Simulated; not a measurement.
# NbMo3S8: a closer look at a trial structure, part 4 of 4

The task, for NbMo3S8: compute bands, density of states and charges, tighten the relaxation, test it by its phonons and see how the gap depends on the functional.

DFT PBE, scalar-relativistic, plane waves, PAW. The steps go on from the part before.

## 5. Level of theory: r2SCAN

input.yaml

```yaml
crystal:
  lattice:
    - [5.7099219431, -3.2966953009, 0.0005026469]
    - [5.7099219431, 3.2966953009, 0.0005026469]
    - [-3.8473118985, 0.0, 6.7424321354]
  atoms:
    - { symbol: Nb, position: [0.5018572745, 0.5018572745, 0.5056435696] }
    - { symbol: Mo, position: [0.0251185333, 0.4486318196, 0.4990229265] }
    - { symbol: Mo, position: [0.0251150043, 0.0251150043, 0.4990559838] }
    - { symbol: Mo, position: [0.4486318196, 0.0251185333, 0.4990229265] }
    - { symbol: S, position: [0.2518958404, 0.2518958404, 0.2608349869] }
    - { symbol: S, position: [0.7543565224, 0.251910039, 0.2608809301] }
    - { symbol: S, position: [0.251910039, 0.7543565224, 0.2608809301] }
    - { symbol: S, position: [0.7701322236, 0.7701322236, 0.312546361] }
    - { symbol: S, position: [0.7435944218, 0.7435944218, 0.714552904] }
    - { symbol: S, position: [0.2295026756, 0.7435827878, 0.7145567664] }
    - { symbol: S, position: [0.7435827878, 0.2295026756, 0.7145567664] }
    - { symbol: S, position: [0.2536682469, 0.2536682469, 0.7584135017] }
basis:
  ecutwfc: 500
kpoints:
  mp_grid: { grid: [8, 8, 6] }
  band_path:
    path:
      - [[0.0, 0.0, 0.0], [-0.36046011, 0.36046011, 0.0]]
      - [[-0.63953989, -0.36046011, 0.0], [-0.5, -0.5, 0.0], [0.0, 0.0, 0.0], [-0.5, -0.5, 0.5], [-0.72006124, -0.27993876, 0.5]]
      - [[-0.27993876, 0.27993876, 0.5], [0.0, 0.0, 0.5], [0.0, 0.0, 0.0]]
      - [[-0.5, 0.0, 0.5], [0.0, 0.0, 0.0], [-0.5, 0.0, 0.0]]
    npoints: 10
hamiltonian:
  xc: r2scan
scf:
  occupations: { method: gaussian, width: 0.1 }
  n_extra_bands: 30
output:
  forces: true
  stress: true
  eigenvalues: true
  populations: true
  dos: { projected: true, de: 0.02, nscf_kmesh: { grid: [10, 10, 8] } }
  bader: false
  write_density: true
  write_potential: true
  elf: true
  volumetric_format: npy
```

Run with:

```console
dft run input.yaml --threads 4 --pin off --max-ram 8192MiB --backend cpu --events-out ev --progress --plain --runs-dir out
```

Log:

```text
Warning: RAYON_NUM_THREADS=4 ignored (pool sized by the plan → 4); use --threads N
scf.n_extra_bands = 30 over 52 filled bands (N_el = 103.0): the run solves 82 bands
Engine: dft, aarch64-unknown-linux-gnu
Pseudopotentials: kind: paw
Pseudopotential: Nb, paw, valence charge 13, recommended cutoff 500 eV (meta_gga), Nb.paw
Pseudopotential: Mo, paw, valence charge 14, recommended cutoff 500 eV (meta_gga), Mo.paw
Pseudopotential: S, paw, valence charge 6, recommended cutoff 500 eV (meta_gga), S.paw
Functional definition: r2SCAN
  parameter k0 = 0.174
  parameter k1 = 0.065
  parameter a1 = 4.9479
  exchange = r2scan_x(k0 = k0, k1 = k1, a1 = a1)
  correlation = r2scan_c
Crystal: 12 atoms, lattice volume = 253.850 Å³
Basis set: ecut = 500 eV, 6419 PW (Γ), exchange–correlation on 200×200×240 points (64 copies of the dense FFT grid, shifted against one another)
Bands: 82, of which v1, the nominal top of the filled ones, is band 52 counted from 1 (51 counted from 0)
Symmetry: 2 space group operations
Space group: Cm (ITA 8), of the structure as read, at distance tolerance 6.3e-5 Å
k-points: 114 of 384 (time reversal used)
Non-local potential: Nb, projectors of the file, l = 0: 3, l = 1: 2, l = 2: 2, l = 3: 1
Non-local potential: Mo, projectors of the file, l = 0: 3, l = 1: 2, l = 2: 2, l = 3: 1
Non-local potential: S, projectors of the file, l = 0: 2, l = 1: 2, l = 2: 2
PAW form: soft (Blöchl's): semilocal exchange-correlation on the pseudo side does not see the compensation charge
PAW frozen core: Nb, regenerated for the run's functional (the file was generated under x = pbe(κ = 0.804, μ = 0.2195149727645171), c = pbe(β = 0.06672455060314922))
PAW frozen core: Mo, regenerated for the run's functional (the file was generated under x = pbe(κ = 0.804, μ = 0.2195149727645171), c = pbe(β = 0.06672455060314922))
PAW frozen core: S, regenerated for the run's functional (the file was generated under x = pbe(κ = 0.804, μ = 0.2195149727645171), c = pbe(β = 0.06672455060314922))
PAW one-centre angular grid: Nb, 590 points (default); XC on 160 Gauss nodes
PAW one-centre angular grid: Mo, 590 points (default); XC on 160 Gauss nodes
PAW one-centre angular grid: S, 302 points (default); XC on 160 Gauss nodes
Initial density: superposition of atomic densities (neutral atoms: chi_scale 0, normalization atom), corrected by the library's trained network
Initial wavefunctions: pseudopotential atomic-orbital guess
Functional: x = r2scan, c = r2scan; τ floored in thin density (d = 2e-4 eV/Å³)
SCF iter   1: F=—  HF=-26723.617411 eV  |F-HF|=—  |Δ(HF+E_count)|=         —  Δρ=1.29e-2  dr2=9.23e-1  dr2_τ=2.23e-1  ethr=1.77e-3  ⟨swp⟩=7.1  Hψ=44366  notcnv=0  defer=1099
preconditioner: auto → LDOS  [metal: Δε(μ)=0.023 eV  Ē_g=10.971 eV  σ=0.100 eV  W_gap=0.13  n_scr=58 (ndim 8)  ℏωp=19.6 eV  f_vac=0.110  D(μ)=3.89/eV (n_scr^D=20)  β→1.0]
SCF iter   2: F=—  HF=-26723.760070 eV  |F-HF|=—  |Δ(HF+E_count)|=   1.43e-1  Δρ=1.31e-2  dr2=1.10e0  dr2_τ=1.11e-1  ethr=8.96e-4  ⟨swp⟩=2.5  Hψ=14974  notcnv=0  defer=2757
SCF iter   3: F=—  HF=-26723.601036 eV  |F-HF|=—  |Δ(HF+E_count)|=   1.59e-1  Δρ=1.77e-3  dr2=9.61e-3  dr2_τ=1.24e-3  ethr=8.96e-4  ⟨swp⟩=2.0  Hψ=10560  notcnv=0  defer=2757
SCF iter   4: F=—  HF=-26723.602203 eV  |F-HF|=—  |Δ(HF+E_count)|=   1.17e-3  Δρ=5.09e-4  dr2=1.18e-3  dr2_τ=5.02e-5  ethr=9.33e-6  ⟨swp⟩=2.2  Hψ=11961  notcnv=0  defer=2752
SCF iter   5: F=—  HF=-26723.602211 eV  |F-HF|=—  |Δ(HF+E_count)|=   7.15e-6  Δρ=2.04e-4  dr2=2.15e-4  dr2_τ=1.35e-5  ethr=1.15e-6  ⟨swp⟩=2.0  Hψ=11674  notcnv=0  defer=2752
SCF iter   6: F=—  HF=-26723.602168 eV  |F-HF|=—  |Δ(HF+E_count)|=   4.28e-5  Δρ=5.66e-5  dr2=6.53e-6  dr2_τ=8.12e-7  ethr=2.09e-7  ⟨swp⟩=2.0  Hψ=11681  notcnv=0  defer=2752
SCF iter   7: F=—  HF=-26723.601848 eV  |F-HF|=—  |Δ(HF+E_count)|=   3.20e-4  Δρ=2.00e-5  dr2=2.06e-6  dr2_τ=4.94e-8  ethr=6.34e-9  ⟨swp⟩=2.0  Hψ=12740  notcnv=0  defer=2752
SCF iter   8: F=—  HF=-26723.601848 eV  |F-HF|=—  |Δ(HF+E_count)|=   1.25e-7  Δρ=6.39e-6  dr2=1.35e-7  dr2_τ=1.24e-8  ethr=2.00e-9  ⟨swp⟩=2.0  Hψ=9723  notcnv=0  defer=2752
SCF iter   9: F=-26723.601848 eV  HF=-26723.601848 eV  |F-HF|=8.24e-9  |Δ(HF+E_count)|=   3.45e-8  Δρ=2.27e-6  dr2=1.75e-8  dr2_τ=1.23e-9  ethr=9.71e-11  ⟨swp⟩=19.2  Hψ=79549  notcnv=0
SCF 1 converged in 9 iterations: F = -26723.601848 eV  dr2 = 1.75e-8
NSCF: frozen V_eff on 94 k-points
NSCF: frozen V_eff on 227 k-points
SCF converged after 9 iterations
Free energy (F): -26723.601848 eV
Harris-Foulkes:  -26723.601848 eV  (|F-HF|=8.24e-9)
Internal energy: -26723.581461 eV  (E = F + TS)
E sigma→0 (E₀):  -26723.591655 eV
Entropy (-TS):   -0.020387 eV (-1.699 meV/atom)
Fermi energy:    7.840991 eV
--- Per-component energies (eV) ---
  E_band       = -921.950543
  E_kinetic    = 2562.056110
  E_local      = -9426.611319  (includes V_loc(G=0)·N_el)
  E_nonlocal   = 769.183885
  E_hartree    = 3704.918596
  E_xc         = -1437.318300
  E_vxc        = -1758.152928  (∫ρ·V_xc dr)
  E_paw        = -17615.547121  (= ΣΔE_a)
  E_vpaw       = -579.130815  (= ΣTr[D̂ρ^β])
  E_aug_tail   = 0.000024  (compensation charges beyond the density's cutoff)
  E_vtau       = 100.874526  (kinetic-family band-sum trace: ∫τ·v_τ [+ j·A + Jᵃ·Aᵃ] dr)
  E_ewald      = -5278.529160
  E_core_change = -1.734176  (= ΣΔE_core)
  E_smearing   = -0.020387  (= −TS)
  E_closure    = -0.000000  (closes the sum)
  Σ components = -26723.601848   (vs F -26723.601848, Δ=0.00e0)
--- Forces (eV/Å), atoms counted from 1 ---
  atom   1  Nb    -0.00077281     0.00000000     0.11011936
  atom   2  Mo    -0.13638998    -0.23689695    -0.04587830
  atom   3  Mo     0.27384005    -0.00000000    -0.04738151
  atom   4  Mo    -0.13638998     0.23689695    -0.04587830
  atom   5  S     -0.01266072     0.00000000     0.19246527
  atom   6  S      0.00760263    -0.01289918     0.19227253
  atom   7  S      0.00760263     0.01289918     0.19227253
  atom   8  S      0.00038417     0.00000000     0.03890159
  atom   9  S     -0.11907262    -0.00000000    -0.14018965
  atom  10  S      0.05849152    -0.10300783    -0.14011186
  atom  11  S      0.05849152     0.10300783    -0.14011186
  atom  12  S     -0.00112630    -0.00000000    -0.16650339
  max |Σ_I F_I| component: 2.36e-5 eV/Å
--- Stress (GPa, compression-positive) ---
       -0.510905       0.000000       0.006124
        0.000000      -0.510833      -0.000000
        0.006124      -0.000000      -1.946225
  P = ⅓ Tr σ = -0.9893 GPa (-9.893 kbar)
--- Band table (eV; the first three rows and the last of 114) ---
  k-point 0: bands = ["-55.2928", "-55.2174", "-55.2173", "-49.7302", "-28.9505", "-28.8608", "-28.8608", "-28.5936", "-28.5673", "-28.5590", "-28.5589", "-28.2908", "-28.2907", "-25.1301", "-25.1300", "-25.0095", "-6.7771", "-5.5417", "-5.4423", "-5.4410", "-5.0651", "-4.7548", "-4.7533", "-4.2501", "1.5635", "1.7350", "1.7356", "2.1345", "3.2396", "3.3235", "3.3262", "3.7935", "3.7972", "3.8399", "4.2038", "4.2044", "4.3287", "4.7135", "4.7141", "5.3619", "5.3709", "5.4387", "6.0867", "6.1308", "6.1417", "6.1437", "6.8397", "6.8438", "7.2972", "7.5937", "7.6898", "7.6899", "7.9513", "7.9518", "10.0329", "10.0335", "10.1853", "10.2023", "10.5133", "10.5163", "11.6090", "11.6111", "11.9201", "11.9204", "11.9316", "12.0232", "13.2476", "13.2540", "14.0941", "14.1407", "14.1505", "14.1920", "14.3926", "14.3932", "14.7459", "15.6934", "16.6111", "16.6239", "17.0511", "17.3249", "17.6315", "17.6466"]
  k-point 1: bands = ["-55.2928", "-55.2174", "-55.2173", "-49.7302", "-28.9505", "-28.8608", "-28.8608", "-28.5936", "-28.5673", "-28.5590", "-28.5589", "-28.2908", "-28.2907", "-25.1301", "-25.1300", "-25.0095", "-6.7587", "-5.5738", "-5.4482", "-5.4475", "-5.0641", "-4.7468", "-4.7460", "-4.2475", "1.5810", "1.7519", "1.7522", "2.2225", "3.2092", "3.3117", "3.3134", "3.7629", "3.7641", "3.8176", "4.2021", "4.2027", "4.3231", "4.7030", "4.7030", "5.3791", "5.3827", "5.4366", "5.9094", "6.1428", "6.1559", "6.1569", "6.8547", "6.8566", "7.2349", "7.6864", "7.6866", "7.7966", "7.9484", "7.9488", "10.0321", "10.0325", "10.1887", "10.1909", "10.5481", "10.5499", "11.5925", "11.5935", "11.8450", "11.8980", "11.9003", "11.9004", "13.0946", "13.0952", "14.2343", "14.3289", "14.3384", "14.4193", "14.5826", "14.5937", "14.9432", "15.7384", "16.5582", "16.5721", "16.9878", "17.2875", "17.5746", "17.5928"]
  k-point 2: bands = ["-55.2928", "-55.2174", "-55.2173", "-49.7302", "-28.9505", "-28.8608", "-28.8608", "-28.5936", "-28.5673", "-28.5590", "-28.5589", "-28.2908", "-28.2907", "-25.1301", "-25.1300", "-25.0095", "-6.7192", "-5.6394", "-5.4601", "-5.4597", "-5.0635", "-4.7318", "-4.7310", "-4.2423", "1.6138", "1.7857", "1.7861", "2.4315", "3.1517", "3.3016", "3.3026", "3.6832", "3.6862", "3.7431", "4.1976", "4.1981", "4.3122", "4.6754", "4.6756", "5.3615", "5.4195", "5.4250", "5.6756", "6.1666", "6.1820", "6.1829", "6.8795", "6.8816", "7.1968", "7.6792", "7.6800", "7.9429", "7.9429", "8.0671", "10.0315", "10.0316", "10.1629", "10.2027", "10.6140", "10.6151", "11.5406", "11.5545", "11.5547", "11.8311", "11.8635", "11.8646", "12.8792", "12.8816", "14.5699", "14.6835", "14.6973", "14.8794", "15.0130", "15.0162", "15.3500", "15.9806", "16.4193", "16.4200", "16.5210", "17.2989", "17.4149", "17.4185"]
  k-point 113: bands = ["-55.2916", "-55.2185", "-55.2174", "-49.7303", "-28.9302", "-28.8521", "-28.8438", "-28.5877", "-28.5797", "-28.5681", "-28.5597", "-28.3151", "-28.2946", "-25.1372", "-25.1324", "-25.0098", "-6.0252", "-5.9405", "-5.4332", "-5.3379", "-5.2586", "-5.0367", "-4.9675", "-4.3303", "2.3720", "2.6729", "2.6982", "2.9062", "2.9243", "3.0305", "3.1560", "3.5043", "3.6722", "3.8610", "3.9626", "4.1108", "4.4535", "4.5453", "4.6832", "4.7327", "4.9514", "4.9563", "5.6036", "5.6454", "6.1460", "6.2301", "6.5720", "6.6012", "7.0635", "7.1800", "7.2923", "7.6281", "8.7551", "9.0232", "9.3261", "9.3563", "10.1894", "10.2092", "10.4464", "10.6427", "10.7312", "10.9406", "11.5302", "11.6147", "11.7513", "12.0935", "12.3297", "12.8176", "15.4420", "15.6485", "15.8714", "15.9147", "16.0381", "16.1109", "16.1334", "16.4664", "16.8919", "17.1690", "17.2142", "17.8778", "17.9360", "17.9926"]
--- Löwdin populations: 12 sites ---
  site symbol       q [e]
     0     Nb     12.4550
     1     Mo     13.5382
     2     Mo     13.5382
     3     Mo     13.5382
     4      S      6.0989
     5      S      6.0987
     6      S      6.0987
     7      S      6.3354
     8      S      6.1589
     9      S      6.1586
    10      S      6.1586
    11      S      6.0788
  spilling = 0.007222 (of n_electrons = 103.000000)
```

Wall time 7.8 min (4 threads of Arm Neoverse V1, shared host); peak memory 4.3 GiB.

Site by site:

```
atom  Löwdin electrons
 Nb1             12.46
 Mo2             13.54
 Mo3             13.54
 Mo4             13.54
  S5              6.10
  S6              6.10
  S7              6.10
  S8              6.34
  S9              6.16
 S10              6.16
 S11              6.16
 S12              6.08
```

The Löwdin counts miss 0.74 of the 103 electrons, which the atomic orbitals do not span, so they are no charges.

bands.tsv at the labelled points (eV, zero at the Fermi level; the bands nearest the Fermi level):

```
point  band 49  band 50  band 51  band 52  band 53  band 54  band 55  band 56
    Γ    -0.54    -0.25    -0.15    -0.15     0.11     0.11     2.19     2.19
    C    -0.82    -0.62    -0.55     0.26     0.52     1.18     1.67     1.91
   C2    -0.82    -0.62    -0.55     0.26     0.52     1.18     1.67     1.91
   Y2    -0.88    -0.59    -0.47    -0.35     1.15     1.17     1.61     1.70
    Γ    -0.54    -0.25    -0.15    -0.15     0.11     0.11     2.19     2.19
   M2    -0.78    -0.66    -0.55    -0.21     0.91     1.18     1.49     1.51
    D    -0.83    -0.62    -0.55     0.28     0.47     1.26     1.60     1.96
   D2    -0.83    -0.62    -0.55     0.28     0.47     1.26     1.60     1.96
    A    -0.65    -0.17    -0.16     0.10     0.10     0.34     2.19     2.19
    Γ    -0.54    -0.25    -0.15    -0.15     0.11     0.11     2.19     2.19
   L2    -0.87    -0.59    -0.47    -0.36     1.15     1.16     1.61     1.70
    Γ    -0.54    -0.25    -0.15    -0.15     0.11     0.11     2.19     2.19
   V2    -0.79    -0.66    -0.55    -0.21     0.92     1.18     1.49     1.52
```

States per cell in windows of 1 eV, from dos.tsv and pdos.tsv (zero at the Fermi level):

```csv
from,to,total,Nb 4d,Mo 4d,S 3p
-6,-5,7.44,0.54,1.88,4.39
-5,-4,10.41,0.72,2.33,6.57
-4,-3,12.37,1.13,2.96,7.54
-3,-2,9.14,0.35,1.65,6.66
-2,-1,7.10,0.32,1.59,4.91
-1,0,8.09,0.42,3.43,3.96
0,1,3.80,0.61,1.77,1.31
1,2,4.24,1.59,1.41,1.11
2,3,10.45,1.51,5.66,2.73
3,4,7.69,0.76,3.05,3.13
4,5,5.57,0.77,1.72,2.28
5,6,1.26,0.37,0.19,0.44
```

Below -6 eV lie 48 or so more states.

Axes a, b and c in the maps are those of this run's conventional cell (a, b, c = 11.420, 6.593, 7.763 Å).

Density in a lattice plane of the grid's cell (edges 11.42 and 7.76 Å, at 0.000 of the third edge), which holds Nb and Mo and S.

Values in e/Å³, 8 rows by 12 columns:
```
0.02 0.03 0.05 0.62 0.63 0.05 0.02 0.02 0.03 0.24 0.29 0.03
0.11 0.10 0.63 0.17 0.56 0.05 0.10 0.09 0.50 0.59 0.59 0.05
0.36 1.29 0.68 0.66 0.17 0.12 0.86 0.86 0.98 0.92 0.12 0.09
6.46 3.12 0.32 0.38 0.20 0.75 4.22 0.75 0.18 0.16 0.24 0.30
1.37 0.20 0.22 0.82 0.76 0.64 0.63 0.10 0.13 1.02 1.13 0.43
0.13 0.06 0.58 0.22 0.58 0.10 0.11 0.05 0.42 1.04 0.46 0.10
0.03 0.04 0.44 0.43 0.04 0.03 0.03 0.02 0.15 0.15 0.03 0.03
0.01 0.02 0.03 0.03 0.05 0.02 0.01 0.01 0.01 0.01 0.02 0.01
```
Columns run along the first of these edges and rows up along the second, over one cell in 12 and 8 even steps from the bottom left corner. Atoms in the plane (fractional): Nb at (0.50, 0.51), Mo at (0.03, 0.50), S at (0.25, 0.26), S at (0.77, 0.31), S at (0.74, 0.71), S at (0.25, 0.76).

ELF in the same plane.

Values, 8 rows by 12 columns:
```
0.02 0.02 0.19 0.92 0.92 0.21 0.01 0.02 0.09 0.86 0.90 0.10
0.11 0.10 0.83 0.01 0.75 0.03 0.11 0.10 0.81 0.24 0.82 0.02
0.15 0.48 0.62 0.67 0.26 0.11 0.35 0.35 0.81 0.74 0.19 0.07
0.57 0.68 0.39 0.41 0.32 0.33 0.05 0.31 0.33 0.16 0.45 0.18
0.47 0.15 0.29 0.74 0.78 0.28 0.28 0.08 0.23 0.70 0.80 0.18
0.14 0.04 0.77 0.04 0.83 0.09 0.11 0.02 0.76 0.64 0.80 0.10
0.02 0.10 0.91 0.91 0.10 0.02 0.02 0.04 0.84 0.83 0.04 0.03
0.00 0.02 0.15 0.02 0.33 0.04 0.00 0.01 0.02 0.01 0.04 0.01
```
Columns run along the first of these edges and rows up along the second, over one cell in 12 and 8 even steps from the bottom left corner. Atoms in the plane (fractional): Nb at (0.50, 0.51), Mo at (0.03, 0.50), S at (0.25, 0.26), S at (0.77, 0.31), S at (0.74, 0.71), S at (0.25, 0.76).

Both are smooth fields of the valence electrons: close to the nuclei they are not physical.

The highest ELF values outside the cores: 0.94 beside S, off the lines to its neighbours, 0.9 Å from S; 0.89 on the S–Mo line, 0.9 Å from S; 0.88 in the shell around S, 0.8 Å from S.

## 6. Comparison of the levels of theory

```
 level  gap (eV)  pressure (GPa)  CPU time  against the first
   PBE      0.00             0.0    20 min                × 1
r2SCAN      0.00            -1.0    31 min              × 1.5
```

All at the geometry relaxed with the first.

## 7. Outcome

What follows sums up all 4 parts.

| quantity | value |
| --- | --- |
| gap | none (metal) |
| states at the Fermi level | 4.74 per eV per cell |
| gap (r2SCAN) | none (metal) |
| states at the Fermi level (r2SCAN) | 4.41 per eV per cell |

Bands cross the Fermi level: a metal at this level of theory. Of the projected weight within 0.25 eV of the Fermi level, the largest part is Mo 4d (48 %) and S 3p (34 %). All levels find a metal. At this fixed cell r2SCAN gives -1.0 GPa, so it would relax to a smaller volume. The final runs have no spin polarisation, so no magnetic state was tried and one may lie lower. Layers here are held mostly by dispersion, which this level lacks, so their spacing and the stiffness across them are unreliable there.
